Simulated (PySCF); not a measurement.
**From one method to the next for Sn (triplet)**

What do other methods print for Sn (triplet)?

The runs use PySCF 2.14.0; method and basis as typed in the scripts.

4 further runs of the same task are left out: 2 for a known fault of the program, 2 that didn't finish.

## Step 1: The atom

Sn (triplet): 1 atom, charge 0, spin multiplicity 3.

## Step 2: The run that the others are compared with

Contents of input.py:

```python
from pyscf import gto, scf

mol = gto.M(
    atom='Sn 0 0 0',
    basis='cc-pvtz-dk',
    charge=0,
    spin=2,
    verbose=3,
)
mf = scf.UHF(mol)
mf = mf.sfx2c1e()
mf.kernel()
mf.stability(internal=True, external=True)
mf.dip_moment()
print('orbital energies (hartree):', [e[max(0, n-3):n+3].round(4) for e, n in zip(mf.mo_energy, mol.nelec)])
```

Run with:

```
$ python input.py
```

The log of this run is left out.

In short: E(SCF) = -6173.735946 Eh, ⟨S²⟩ = 2.012, internal stable; real -> complex stable; UHF/UKS -> GHF/GKS stable.

The triplet is typed in the script; nothing here shows that it is the ground state.

## Step 3: MP2

Run 1 changes step after the SCF: stability → mp2; frozen orbitals: none → 18.

Edit input.py of step 2 so:

```diff
@@ -1,2 +1,2 @@
-from pyscf import gto, scf
+from pyscf import gto, scf, mp
 
@@ -12,3 +12,3 @@
 mf.kernel()
-mf.stability(internal=True, external=True)
+mp.MP2(mf, frozen=18).kernel()
 mf.dip_moment()
```

Run with:

```
$ python input.py
```

Standard output:

```text
converged SCF energy = -6173.73594566633  <S^2> = 2.0117726  2S+1 = 3.0078381
E(UMP2) = -6173.84410291749  E_corr = -0.108157251165049
E(SCS-UMP2) = -6173.83810358346  E_corr = -0.102157917127972
Dipole moment(X, Y, Z, Debye):  0.00000,  0.00000, -0.00000
orbital energies (hartree): [array([-0.5734, -0.2666, -0.2666, -0.0145,  0.1688,  0.2151]), array([-1.294 , -1.294 , -0.4416,  0.0079,  0.0451,  0.0451])]
```

It took 3.6 s on 1 thread, shared host.

Result: E(SCF) = -6173.735946 Eh (no change), E(MP2) − E(SCF) = -0.10816 Eh, ⟨S²⟩ = 2.012.

## Step 4: B3lyp5 (UKS)

Run 2 changes functional: none (Hartree–Fock) → b3lyp5; SCF type: UHF → UKS; step after the SCF: stability → analyze.

Contents of input.py:

```python
from pyscf import gto, dft

mol = gto.M(
    atom='Sn 0 0 0',
    basis='cc-pvtz-dk',
    charge=0,
    spin=2,
    verbose=3,
)
mf = dft.UKS(mol, xc='b3lyp5')
mf = mf.sfx2c1e()
mf.kernel()
mf.analyze()
print('orbital energies (hartree):', [e[max(0, n-3):n+3].round(4) for e, n in zip(mf.mo_energy, mol.nelec)])
```

Run with:

```
$ python input.py
```

Standard output:

```text
converged SCF energy = -6176.34409881336  <S^2> = 2.0020357  2S+1 = 3.0013568
**** MO energy ****
                             alpha | beta                alpha | beta
MO #1   energy= -1067.10363390002  | -1067.1023180195   occ= 1 | 1
MO #2   energy= -161.833429127194  | -161.833063716847  occ= 1 | 1
MO #3   energy= -145.347433543857  | -145.347164413728  occ= 1 | 1
MO #4   energy= -145.346475465173  | -145.345126773276  occ= 1 | 1
MO #5   energy= -145.346475464866  | -145.345126772619  occ= 1 | 1
MO #6   energy= -31.5367177099983  | -31.5355051982153  occ= 1 | 1
MO #7   energy= -26.1110801753233  | -26.1106728032436  occ= 1 | 1
MO #8   energy= -26.1073088957832  | -26.1051847306307  occ= 1 | 1
MO #9   energy= -26.1073088944615  | -26.105184728749   occ= 1 | 1
MO #10  energy= -17.7097219466286  | -17.7092496301734  occ= 1 | 1
MO #11  energy= -17.7087532768134  | -17.7080341805663  occ= 1 | 1
MO #12  energy= -17.7087532757758  | -17.7080341792932  occ= 1 | 1
MO #13  energy= -17.7058484662309  | -17.7043793784914  occ= 1 | 1
MO #14  energy= -17.705848466221   | -17.7043793784823  occ= 1 | 1
MO #15  energy= -5.11297633993103  | -5.10991989238511  occ= 1 | 1
MO #16  energy= -3.4564478676843   | -3.45579491786972  occ= 1 | 1
MO #17  energy= -3.44597805748634  | -3.4412195564472   occ= 1 | 1
MO #18  energy= -3.44597805361174  | -3.44121955115097  occ= 1 | 1
MO #19  energy= -1.02968917137902  | -1.02670812466835  occ= 1 | 1
MO #20  energy= -1.02661419150734  | -1.02218714595702  occ= 1 | 1
MO #21  energy= -1.02661418817813  | -1.02218714144398  occ= 1 | 1
MO #22  energy= -1.01689840005963  | -1.00913378073369  occ= 1 | 1
MO #23  energy= -1.01689840005315  | -1.00913378071156  occ= 1 | 1
MO #24  energy= -0.43641115726801  | -0.388131787648181 occ= 1 | 1
MO #25  energy= -0.170368493680298 | -0.105967086251636 occ= 1 | 0
MO #26  energy= -0.170368465917532 | -0.0796890775390723 occ= 1 | 0
MO #27  energy= -0.120653721603431 | -0.0796890709263989 occ= 0 | 0
MO #28  energy= 0.0790739376346762 | 0.0924931384519105 occ= 0 | 0
MO #29  energy= 0.135438714948483  | 0.141319130551562  occ= 0 | 0
MO #30  energy= 0.135438990970127  | 0.155652936534381  occ= 0 | 0
MO #31  energy= 0.13753674972636   | 0.155652939680983  occ= 0 | 0
MO #32  energy= 0.15850021854971   | 0.179974757965398  occ= 0 | 0
MO #33  energy= 0.158500227114172  | 0.183616401214825  occ= 0 | 0
MO #34  energy= 0.159872041694046  | 0.183616405180067  occ= 0 | 0
MO #35  energy= 0.159872224484108  | 0.199139285064226  occ= 0 | 0
MO #36  energy= 0.164982146560398  | 0.199139285096576  occ= 0 | 0
MO #37  energy= 0.704706568299504  | 0.728160626128808  occ= 0 | 0
MO #38  energy= 0.704706572620992  | 0.731738599831195  occ= 0 | 0
MO #39  energy= 0.704896557613753  | 0.731738605451748  occ= 0 | 0
MO #40  energy= 0.704896582663369  | 0.742014104894838  occ= 0 | 0
MO #41  energy= 0.705796244019167  | 0.742014104993208  occ= 0 | 0
MO #42  energy= 0.708609093392842  | 0.759982278786137  occ= 0 | 0
MO #43  energy= 0.708609093573837  | 0.759982278794755  occ= 0 | 0
MO #44  energy= 0.837416240536536  | 0.845164561604712  occ= 0 | 0
MO #45  energy= 0.842719136120366  | 0.868382712528137  occ= 0 | 0
MO #46  energy= 0.842719227013243  | 0.868382718423165  occ= 0 | 0
MO #47  energy= 0.869192984477342  | 0.885338785114483  occ= 0 | 0
MO #48  energy= 0.869193104487645  | 0.891189052749087  occ= 0 | 0
MO #49  energy= 0.870330486551691  | 0.891189058759277  occ= 0 | 0
MO #50  energy= 0.87339355255348   | 0.910700685440141  occ= 0 | 0
MO #51  energy= 0.873393557715778  | 0.910700685699404  occ= 0 | 0
MO #52  energy= 0.963916066043044  | 0.981008991702873  occ= 0 | 0

To work with the spin densities directly, `use mulliken_meta_spin()` only printing them here.

 ** Mulliken spin pop alpha/beta on meta-lowdin orthogonal AOs **
 ** Mulliken Spin Density (per atom)  **
spin density of  0 Sn =      2.00000
 ** Mulliken pop alpha/beta on meta-lowdin orthogonal AOs **
 ** Mulliken atomic charges   ( Nelec_alpha | Nelec_beta ) **
charge of  0Sn =      0.00000  (    26.00000     24.00000 )
Dipole moment(X, Y, Z, Debye):  0.00000,  0.00000, -0.00000
orbital energies (hartree): [array([-0.4364, -0.1704, -0.1704, -0.1207,  0.0791,  0.1354]), array([-1.0091, -1.0091, -0.3881, -0.106 , -0.0797, -0.0797])]
```

It took 4.8 s on 1 thread, shared host.

This run: E(SCF) = -6176.344099 Eh, ⟨S²⟩ = 2.002.

## Step 5: Population analysis

Run 3 changes step after the SCF: stability → analyze.

Edit input.py of step 2 so:

```diff
@@ -12,4 +12,3 @@
 mf.kernel()
-mf.stability(internal=True, external=True)
-mf.dip_moment()
+mf.analyze()
 print('orbital energies (hartree):', [e[max(0, n-3):n+3].round(4) for e, n in zip(mf.mo_energy, mol.nelec)])
```

Run with:

```
$ python input.py
```

Standard output:

```text
converged SCF energy = -6173.73594566633  <S^2> = 2.0117726  2S+1 = 3.0078381
**** MO energy ****
                             alpha | beta                alpha | beta
MO #1   energy= -1078.38976429829  | -1078.38783099063  occ= 1 | 1
MO #2   energy= -166.216525459304  | -166.216587583698  occ= 1 | 1
MO #3   energy= -149.045159724966  | -149.044931249514  occ= 1 | 1
MO #4   energy= -149.045159724943  | -149.043199824556  occ= 1 | 1
MO #5   energy= -149.044774277583  | -149.043199824536  occ= 1 | 1
MO #6   energy= -33.5444745794061  | -33.5426403536451  occ= 1 | 1
MO #7   energy= -27.7805978823506  | -27.7807090283935  occ= 1 | 1
MO #8   energy= -27.7796715345106  | -27.7749289298884  occ= 1 | 1
MO #9   energy= -27.7796715344795  | -27.7749289298559  occ= 1 | 1
MO #10  energy= -18.8888360502867  | -18.8889829716282  occ= 1 | 1
MO #11  energy= -18.8879222767788  | -18.8877270076282  occ= 1 | 1
MO #12  energy= -18.8879222767657  | -18.8877270076133  occ= 1 | 1
MO #13  energy= -18.8851865834423  | -18.8840475873562  occ= 1 | 1
MO #14  energy= -18.885186583434   | -18.8840475873476  occ= 1 | 1
MO #15  energy= -5.88244885989609  | -5.87791992029107  occ= 1 | 1
MO #16  energy= -4.05256591239505  | -4.05454079949544  occ= 1 | 1
MO #17  energy= -4.04923749625062  | -4.03948726695741  occ= 1 | 1
MO #18  energy= -4.04923749614158  | -4.03948726682951  occ= 1 | 1
MO #19  energy= -1.31454320576187  | -1.31210423039185  occ= 1 | 1
MO #20  energy= -1.31144226937376  | -1.30742570685346  occ= 1 | 1
MO #21  energy= -1.3114422693579   | -1.30742570684375  occ= 1 | 1
MO #22  energy= -1.30261645913942  | -1.29398614176781  occ= 1 | 1
MO #23  energy= -1.30261645912564  | -1.29398614175369  occ= 1 | 1
MO #24  energy= -0.57344392121209  | -0.441593992665104 occ= 1 | 1
MO #25  energy= -0.266628980113699 | 0.00787226038010003 occ= 1 | 0
MO #26  energy= -0.266628979564638 | 0.0451232768781357 occ= 1 | 0
MO #27  energy= -0.014517236175591 | 0.045123277236157  occ= 0 | 0
MO #28  energy= 0.168756291410659  | 0.193322154980951  occ= 0 | 0
MO #29  energy= 0.215145283977571  | 0.239467765779799  occ= 0 | 0
MO #30  energy= 0.215145284174096  | 0.268097214411838  occ= 0 | 0
MO #31  energy= 0.230354166086678  | 0.268097214658516  occ= 0 | 0
MO #32  energy= 0.251859516802054  | 0.300701122693829  occ= 0 | 0
MO #33  energy= 0.251859516829121  | 0.306830028743432  occ= 0 | 0
MO #34  energy= 0.264211219991406  | 0.306830028757442  occ= 0 | 0
MO #35  energy= 0.264211220005449  | 0.330792237785694  occ= 0 | 0
MO #36  energy= 0.269437440758425  | 0.33079223781697   occ= 0 | 0
MO #37  energy= 0.888332662652899  | 0.91717527154593   occ= 0 | 0
MO #38  energy= 0.889303905476453  | 0.921764884789666  occ= 0 | 0
MO #39  energy= 0.889303905481866  | 0.921764884805622  occ= 0 | 0
MO #40  energy= 0.892109078638028  | 0.935775240102524  occ= 0 | 0
MO #41  energy= 0.892109078638865  | 0.935775240104229  occ= 0 | 0
MO #42  energy= 0.896433715812398  | 0.960662396172409  occ= 0 | 0
MO #43  energy= 0.896433715814595  | 0.960662396174589  occ= 0 | 0
MO #44  energy= 1.05748261572863   | 1.06544996518566   occ= 0 | 0
MO #45  energy= 1.05818577135279   | 1.09772166960694   occ= 0 | 0
MO #46  energy= 1.05818577167853   | 1.0977216699084    occ= 0 | 0
MO #47  energy= 1.08482695916847   | 1.10697200997893   occ= 0 | 0
MO #48  energy= 1.0850494581576    | 1.11504694979527   occ= 0 | 0
MO #49  energy= 1.0850494581709    | 1.11504694981782   occ= 0 | 0
MO #50  energy= 1.08594502303653   | 1.14166936906996   occ= 0 | 0
MO #51  energy= 1.08594502329086   | 1.14166936932522   occ= 0 | 0
MO #52  energy= 1.19826870655481   | 1.2191801342805    occ= 0 | 0

To work with the spin densities directly, `use mulliken_meta_spin()` only printing them here.

 ** Mulliken spin pop alpha/beta on meta-lowdin orthogonal AOs **
 ** Mulliken Spin Density (per atom)  **
spin density of  0 Sn =      2.00000
 ** Mulliken pop alpha/beta on meta-lowdin orthogonal AOs **
 ** Mulliken atomic charges   ( Nelec_alpha | Nelec_beta ) **
charge of  0Sn =      0.00000  (    26.00000     24.00000 )
Dipole moment(X, Y, Z, Debye):  0.00000,  0.00000, -0.00000
orbital energies (hartree): [array([-0.5734, -0.2666, -0.2666, -0.0145,  0.1688,  0.2151]), array([-1.294 , -1.294 , -0.4416,  0.0079,  0.0451,  0.0451])]
```

Wall time 3.5 s (1 thread, shared host).

Result: E(SCF) = -6173.735946 Eh (no change), ⟨S²⟩ = 2.012.

## Step 6: B3pw91 (UKS)

Run 4 changes functional: none (Hartree–Fock) → b3pw91; SCF type: UHF → UKS; step after the SCF: stability → analyze.

Contents of input.py:

```python
from pyscf import gto, dft

mol = gto.M(
    atom='Sn 0 0 0',
    basis='cc-pvtz-dk',
    charge=0,
    spin=2,
    verbose=3,
)
mf = dft.UKS(mol, xc='b3pw91')
mf = mf.sfx2c1e()
mf.kernel()
mf.analyze()
print('orbital energies (hartree):', [e[max(0, n-3):n+3].round(4) for e, n in zip(mf.mo_energy, mol.nelec)])
```

Run with:

```
$ python input.py
```

Standard output:

```text
converged SCF energy = -6176.61539753373  <S^2> = 2.0029408  2S+1 = 3.0019599
**** MO energy ****
                             alpha | beta                alpha | beta
MO #1   energy= -1067.07727553501  | -1067.07601648654  occ= 1 | 1
MO #2   energy= -161.832357648683  | -161.832113626952  occ= 1 | 1
MO #3   energy= -145.343398114395  | -145.343209313606  occ= 1 | 1
MO #4   energy= -145.342411549827  | -145.341179384928  occ= 1 | 1
MO #5   energy= -145.342411549557  | -145.341179384367  occ= 1 | 1
MO #6   energy= -31.5463226514943  | -31.5452166877404  occ= 1 | 1
MO #7   energy= -26.1188297389044  | -26.1185235835166  occ= 1 | 1
MO #8   energy= -26.1150256830827  | -26.1129981651671  occ= 1 | 1
MO #9   energy= -26.1150256819192  | -26.1129981635243  occ= 1 | 1
MO #10  energy= -17.7154774687438  | -17.7151220333688  occ= 1 | 1
MO #11  energy= -17.7145009821674  | -17.7139014634301  occ= 1 | 1
MO #12  energy= -17.7145009812545  | -17.7139014623175  occ= 1 | 1
MO #13  energy= -17.7115728921888  | -17.7102254967253  occ= 1 | 1
MO #14  energy= -17.7115728921792  | -17.7102254967162  occ= 1 | 1
MO #15  energy= -5.12065381423735  | -5.11795680424039  occ= 1 | 1
MO #16  energy= -3.46446009137455  | -3.46408638782149  occ= 1 | 1
MO #17  energy= -3.45377017352576  | -3.44925369657196  occ= 1 | 1
MO #18  energy= -3.45377017003099  | -3.4492536918418   occ= 1 | 1
MO #19  energy= -1.0367621263201   | -1.03365288139565  occ= 1 | 1
MO #20  energy= -1.03368458267499  | -1.02898953790055  occ= 1 | 1
MO #21  energy= -1.03368457972929  | -1.02898953384145  occ= 1 | 1
MO #22  energy= -1.02385269037577  | -1.01552720627729  occ= 1 | 1
MO #23  energy= -1.02385269036758  | -1.01552720625699  occ= 1 | 1
MO #24  energy= -0.442675100103789 | -0.385923587109739 occ= 1 | 1
MO #25  energy= -0.178763249812258 | -0.100635454577216 occ= 1 | 0
MO #26  energy= -0.178763226537573 | -0.0715497983578441 occ= 1 | 0
MO #27  energy= -0.124489644156427 | -0.0715497910420004 occ= 0 | 0
MO #28  energy= 0.0776066831091785 | 0.108389663431806  occ= 0 | 0
MO #29  energy= 0.133857328165799  | 0.152766857886444  occ= 0 | 0
MO #30  energy= 0.133857603088822  | 0.16997097603867   occ= 0 | 0
MO #31  energy= 0.138339087789286  | 0.169970979879367  occ= 0 | 0
MO #32  energy= 0.149293767233831  | 0.190676844297081  occ= 0 | 0
MO #33  energy= 0.149293773445585  | 0.194324155898234  occ= 0 | 0
MO #34  energy= 0.153558264142923  | 0.194324160541304  occ= 0 | 0
MO #35  energy= 0.153558406044559  | 0.21109411149753   occ= 0 | 0
MO #36  energy= 0.163171017575033  | 0.211094111531888  occ= 0 | 0
MO #37  energy= 0.694839909702445  | 0.729834754359904  occ= 0 | 0
MO #38  energy= 0.694839912951631  | 0.733116910331704  occ= 0 | 0
MO #39  energy= 0.696752408120821  | 0.733116915264093  occ= 0 | 0
MO #40  energy= 0.696752428739395  | 0.744050357333703  occ= 0 | 0
MO #41  energy= 0.697804685337335  | 0.744050357355384  occ= 0 | 0
MO #42  energy= 0.697804685524671  | 0.763733298450333  occ= 0 | 0
MO #43  energy= 0.699547166945904  | 0.763733298452718  occ= 0 | 0
MO #44  energy= 0.835335339632429  | 0.849876201910164  occ= 0 | 0
MO #45  energy= 0.837429074770701  | 0.87455093994918   occ= 0 | 0
MO #46  energy= 0.837429170126783  | 0.874550945771295  occ= 0 | 0
MO #47  energy= 0.864513091793681  | 0.889270713742109  occ= 0 | 0
MO #48  energy= 0.864513184903385  | 0.895577926473679  occ= 0 | 0
MO #49  energy= 0.86721123364217   | 0.895577932197745  occ= 0 | 0
MO #50  energy= 0.867211237345035  | 0.916654073116665  occ= 0 | 0
MO #51  energy= 0.867480361867464  | 0.916654073388817  occ= 0 | 0
MO #52  energy= 0.958680148891858  | 0.984714427465845  occ= 0 | 0

To work with the spin densities directly, `use mulliken_meta_spin()` only printing them here.

 ** Mulliken spin pop alpha/beta on meta-lowdin orthogonal AOs **
 ** Mulliken Spin Density (per atom)  **
spin density of  0 Sn =      2.00000
 ** Mulliken pop alpha/beta on meta-lowdin orthogonal AOs **
 ** Mulliken atomic charges   ( Nelec_alpha | Nelec_beta ) **
charge of  0Sn =      0.00000  (    26.00000     24.00000 )
Dipole moment(X, Y, Z, Debye):  0.00000,  0.00000, -0.00000
orbital energies (hartree): [array([-0.4427, -0.1788, -0.1788, -0.1245,  0.0776,  0.1339]), array([-1.0155, -1.0155, -0.3859, -0.1006, -0.0715, -0.0715])]
```

It took 4.7 s on 1 thread, shared host.

This run: E(SCF) = -6176.615398 Eh, ⟨S²⟩ = 2.003.

## Step 7: Comparison

```
                run  E(SCF) (hartree)  from base (eV)  gap, α spin (eV)                           after the SCF
               base      -6173.735946               0              6.86                                  stable
                MP2      -6173.735946          0.0000              6.86  MP2 correlation -2.943 eV, core frozen
       b3lyp5 (UKS)      -6176.344099  not comparable              1.35                                     n/a
population analysis      -6173.735946          0.0000              6.86                                     n/a
       b3pw91 (UKS)      -6176.615398  not comparable              1.48                                     n/a
```

Wall time on 1 thread, shared host, start-up included: base 4.5 s; MP2 3.6 s; b3lyp5 (UKS) 4.8 s; population analysis 3.5 s; b3pw91 (UKS) 4.7 s.

**Reading.** Total energies of different functionals can't be compared with each other; differences within one functional can.
